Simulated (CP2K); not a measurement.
# CH5GaO2 (SMILES [CH3][Ga]([OH])[OH]): revPBE-D3(BJ)/TZV2P-MOLOPT-PBE-GTH (core potential)

What is the energy change on altering one bond length of CH5GaO2 at revPBE-D3(BJ)/TZV2P-MOLOPT-PBE-GTH (core potential)? 

The results are computed with CP2K 2026.2.

## Step 1: The system as given

CH5GaO2 has 9 atoms, charge 0, and is taken as a singlet. As SMILES, `[CH3][Ga]([OH])[OH]`. The coordinates come from a PBE0-D4/def2-TZVP relaxation. This is one conformer, not always the lowest.

Bond lengths: C1–Ga2 1.941 Å, Ga2–O3 1.791 Å, Ga2–O4 1.791 Å, C1–H5 1.090 Å, C1–H6 1.091 Å, C1–H7 1.091 Å, O3–H8 0.959 Å, O4–H9 0.959 Å. Some angles: C1–Ga2–O3 121.3°, C1–Ga2–O4 121.2°, O3–Ga2–O4 117.5°, Ga2–C1–H5 110.5°, Ga2–C1–H6 109.9°, Ga2–C1–H7 110.2°, Ga2–O3–H8 115.4°, Ga2–O4–H9 115.3°, H5–C1–H6 108.9°, H5–C1–H7 109.4°.

## Step 2: The energy at revPBE-D3(BJ)/TZV2P-MOLOPT-PBE-GTH (core potential)

run.inp reads:

```
&global
  project_name run
  run_type ENERGY
  print_level MEDIUM
&end global

&force_eval
  method QUICKSTEP
  &dft
    basis_set_file_name BASIS_MOLOPT_UZH
    potential_file_name POTENTIAL_UZH
    charge 0
    multiplicity 1
    &qs
      method GPW
      eps_default 1.0E-10
    &end qs
    &mgrid
      cutoff 400
      rel_cutoff 50
      ngrids 4
    &end mgrid
    &poisson
      periodic NONE
      poisson_solver MULTIPOLE
    &end poisson
    &scf
      scf_guess ATOMIC
      eps_scf 1.0E-06
      max_scf 100
      added_mos 5
      &diagonalization
        algorithm STANDARD
      &end diagonalization
      &mixing
        method BROYDEN_MIXING
        alpha 0.3
        nbuffer 8
      &end mixing
    &end scf
    &xc
      &xc_functional
        &pbe
          parametrization REVPBE
        &end pbe
      &end xc_functional
      &vdw_potential
        potential_type PAIR_POTENTIAL
        &pair_potential
          type DFTD3(BJ)
          parameter_file_name dftd3.dat
          reference_functional revPBE
          r_cutoff 15
        &end pair_potential
      &end vdw_potential
    &end xc
    &print
      &moments
        periodic F
        reference COM
        max_moment 1
      &end moments
      &mo ON
        energies T
        occupation_numbers T
        ndigits 6
        &each
          qs_scf 0
        &end each
        add_last NUMERIC
      &end mo
      &hirshfeld OFF
      &end hirshfeld
    &end print
  &end dft
  &subsys
    &cell
      abc [angstrom] 8.8 10.7 11.8
      periodic NONE
    &end cell
    &coord
      SCALED T
      C    0.50115341   0.61171963   0.36524153
      Ga   0.48276705   0.52564486   0.50935169
      O    0.51233523   0.36049533   0.52022458
      O    0.43578977   0.60856075   0.63646186
      H    0.51482386   0.54479439   0.29640254
      H    0.59953977   0.67380374   0.36672458
      H    0.40046023   0.66866355   0.34971610
      H    0.50134659   0.32619626   0.59483475
      H    0.42953977   0.55835514   0.70359746
    &end coord
    &kind C
      basis_set TZV2P-MOLOPT-PBE-GTH-q4
      potential GTH-PBE-q4
    &end kind
    &kind Ga
      basis_set TZV2P-MOLOPT-PBE-GTH-q13
      potential GTH-PBE-q13
    &end kind
    &kind O
      basis_set TZV2P-MOLOPT-PBE-GTH-q6
      potential GTH-PBE-q6
    &end kind
    &kind H
      basis_set TZV2P-MOLOPT-PBE-GTH-q1
      potential GTH-PBE-q1
    &end kind
  &end subsys
&end force_eval
```

On the command line:

```
$ OMP_NUM_THREADS=1 cp2k.psmp -i run.inp > run.out 2>&1
```

Standard output:

```text
CP2K| version string:                                       CP2K version 2026.2
[...]
 GLOBAL| Method name                                                        CP2K
[...]
 GLOBAL| Run type                                                         ENERGY
[...]
 DFT| Spin restricted Kohn-Sham (RKS) calculation                            RKS
 DFT| Multiplicity                                                             1
[...]
 DFT| Charge                                                                   0
[...]
 FUNCTIONAL| PBE:
[...]
 QS| Method:                                                                 GPW
[...]
 QS| Density cutoff [a.u.]:                                                200.0
[...]
 QS| Relative density cutoff [a.u.]:                                        25.0
[...]
                             - Atoms:                                          9
[...]
                             - Spherical basis functions:                    198
[...]
 Number of electrons:                                                         34
[...]
     1 NoMix/Diag. 0.30E+00    2.4     1.49031053      -114.9390900860 -1.15E+02
[...]
    24 Broy./Diag. 0.30E+00    3.3     0.00000054      -115.4357461599  4.03E-07
  *** SCF run converged in    24 steps ***
[...]
  Overlap energy of the core charge distribution:               0.00000105602381
  Self energy of the core charge distribution:               -200.74044843559611
  Core Hamiltonian energy:                                     59.82188783380242
  Hartree energy:                                              46.38961833981920
  Exchange-correlation energy:                                -20.89530625202752
  Dispersion energy:                                           -0.01149870190232
  Total energy:                                              -115.43574615988052
[...]
                     Mulliken Population Analysis
 #  Atom  Element  Kind  Atomic population                           Net charge
       1     C        1          3.985367                              0.014633
       2     Ga       2         12.367305                              0.632695
       3     O        3          6.464518                             -0.464518
       4     O        3          6.466251                             -0.466251
       5     H        4          0.985982                              0.014018
       6     H        4          0.994212                              0.005788
       7     H        4          0.991803                              0.008197
       8     H        4          0.872703                              0.127297
       9     H        4          0.871859                              0.128141
 # Total charge                             34.000000                 -0.000000
[...]
  Dipole moment [Debye]
    X= -0.1251646E-01 Y= -0.1381749E+00 Z=  0.2760567E+00  Total=      0.3089600
 ENERGY| Total FORCE_EVAL ( QS ) energy [hartree]           -115.435746159880523
[...]
```

Run time: 83 s. Hardware: 1 thread of Intel Xeon at 2.70GHz, shared host; peak memory 1.6 GiB.

## Step 3: The distorted shape, same level

gas.inp reads:

```
&GLOBAL
  PROJECT_NAME gas
  RUN_TYPE ENERGY
  PRINT_LEVEL MEDIUM
&END GLOBAL

&FORCE_EVAL
  METHOD QS
  &DFT
    BASIS_SET_FILE_NAME BASIS_MOLOPT_UZH
    POTENTIAL_FILE_NAME POTENTIAL_UZH
    &QS
      METHOD GPW
      EPS_DEFAULT 1.0E-10
    &END QS
    &MGRID
      CUTOFF 400
      REL_CUTOFF 50
      NGRIDS 4
    &END MGRID
    &POISSON
      PERIODIC NONE
      POISSON_SOLVER MULTIPOLE
    &END POISSON
    ! SCF settings
    &SCF
      SCF_GUESS ATOMIC
      EPS_SCF 1.0E-06
      MAX_SCF 40
      &OT
        MINIMIZER DIIS
        PRECONDITIONER FULL_ALL
      &END OT
      &OUTER_SCF
        EPS_SCF 1.0E-06
        MAX_SCF 5
      &END OUTER_SCF
    &END SCF
    &XC
      &XC_FUNCTIONAL
        &PBE
          PARAMETRIZATION REVPBE
        &END PBE
      &END XC_FUNCTIONAL
      &VDW_POTENTIAL
        POTENTIAL_TYPE PAIR_POTENTIAL
        &PAIR_POTENTIAL
          TYPE DFTD3(BJ)
          PARAMETER_FILE_NAME dftd3.dat
          REFERENCE_FUNCTIONAL revPBE
          R_CUTOFF 15
        &END PAIR_POTENTIAL
      &END VDW_POTENTIAL
    &END XC
    ! extra output
    &PRINT
      &MOMENTS
        PERIODIC F
        REFERENCE COM
        MAX_MOMENT 1
      &END MOMENTS
      &MO_CUBES
        NLUMO 3
        NHOMO -1
        WRITE_CUBE F
      &END MO_CUBES
      &HIRSHFELD OFF
      &END HIRSHFELD
    &END PRINT
  &END DFT
  &SUBSYS
    ! box in angstrom
    &CELL
      ABC 8.8 10.7 11.9
      PERIODIC NONE
    &END CELL
    &COORD
      C      4.410150     6.545400     4.420783
      Ga     4.248350     5.624400     6.121282
      O      4.508550     3.857300     6.249583
      O      3.834950     6.511600     7.621183
      H      4.548498     5.721868     3.486618
      H      5.275950     7.209700     4.438283
      H      3.524050     7.154700     4.237582
      H      4.411850     3.490300     7.129983
      H      3.779950     5.974400     8.413382
    &END COORD
    &KIND C
      BASIS_SET TZV2P-MOLOPT-PBE-GTH-q4
      POTENTIAL GTH-PBE-q4
    &END KIND
    &KIND Ga
      BASIS_SET TZV2P-MOLOPT-PBE-GTH-q13
      POTENTIAL GTH-PBE-q13
    &END KIND
    &KIND O
      BASIS_SET TZV2P-MOLOPT-PBE-GTH-q6
      POTENTIAL GTH-PBE-q6
    &END KIND
    &KIND H
      BASIS_SET TZV2P-MOLOPT-PBE-GTH-q1
      POTENTIAL GTH-PBE-q1
    &END KIND
  &END SUBSYS
&END FORCE_EVAL
```

On the command line:

```
$ OMP_NUM_THREADS=1 cp2k.psmp gas.inp > gas.out
```

Standard output, shortened:

```text
CP2K| version string:                                       CP2K version 2026.2
[...]
 GLOBAL| Method name                                                        CP2K
[...]
 GLOBAL| Run type                                                         ENERGY
[...]
 DFT| Spin restricted Kohn-Sham (RKS) calculation                            RKS
 DFT| Multiplicity                                                             1
[...]
 DFT| Charge                                                                   0
[...]
 FUNCTIONAL| PBE:
[...]
 QS| Method:                                                                 GPW
[...]
 QS| Density cutoff [a.u.]:                                                200.0
[...]
 QS| Relative density cutoff [a.u.]:                                        25.0
[...]
                             - Atoms:                                          9
[...]
                             - Spherical basis functions:                    198
[...]
 Number of electrons:                                                         34
[...]
     1 OT DIIS     0.15E+00    2.6     0.14091210      -112.3729453557 -1.12E+02
[...]
    27 OT DIIS     0.15E+00    2.6     0.00000087      -115.4255450523 -2.51E-10
  *** SCF run converged in    27 steps ***
[...]
  Overlap energy of the core charge distribution:               0.00000073346226
  Self energy of the core charge distribution:               -200.74044843559611
  Core Hamiltonian energy:                                     59.68351507012637
  Hartree energy:                                              46.49020597113157
  Exchange-correlation energy:                                -20.84733609939828
  Dispersion energy:                                           -0.01148229200958
  Total energy:                                              -115.42554505228381
[...]
                     Mulliken Population Analysis
 #  Atom  Element  Kind  Atomic population                           Net charge
       1     C        1          3.989214                              0.010786
       2     Ga       2         12.356308                              0.643692
       3     O        3          6.463310                             -0.463310
[...]
  Dipole moment [Debye]
    X= -0.2355097E-01 Y= -0.9851285E-01 Z=  0.3551556E+00  Total=      0.3693169
[...]
 HOMO - LUMO gap [eV] :    5.718205
 ENERGY| Total FORCE_EVAL ( QS ) energy [hartree]           -115.425545052283809
[...]
```

Wall time 74 s (1 thread of Intel Xeon at 2.70GHz, shared host); peak memory 0.92 GiB.

## Step 4: Results

Level: revPBE-D3(BJ)/TZV2P-MOLOPT-PBE-GTH (core potential).

| quantity | value |
| --- | --- |
| first shape: total energy | -115.43575 Eh |
| first shape: dipole moment | 0.31 D |
| first shape: HOMO energy | -6.83 eV |
| first shape: LUMO energy | -1.09 eV |
| first shape: HOMO–LUMO gap | 5.74 eV |
| first shape: dispersion energy | -30.19 kJ/mol |
| distorted shape: total energy | -115.42555 Eh |
| distorted shape: dipole moment | 0.37 D |
| distorted shape: HOMO energy | -6.84 eV |
| distorted shape: LUMO energy | -1.12 eV |
| distorted shape: HOMO–LUMO gap | 5.72 eV |
| distorted shape: dispersion energy | -30.15 kJ/mol |
| energy change with the C1–H5 bond stretched from 1.090 to 1.253 Å | 0.278 eV |

**Reading.** With the C1–H5 bond stretched from 1.090 to 1.253 Å the energy rises by 0.28 eV (26.8 kJ/mol). The first shape isn't relaxed at this level, so the change isn't measured from a minimum.
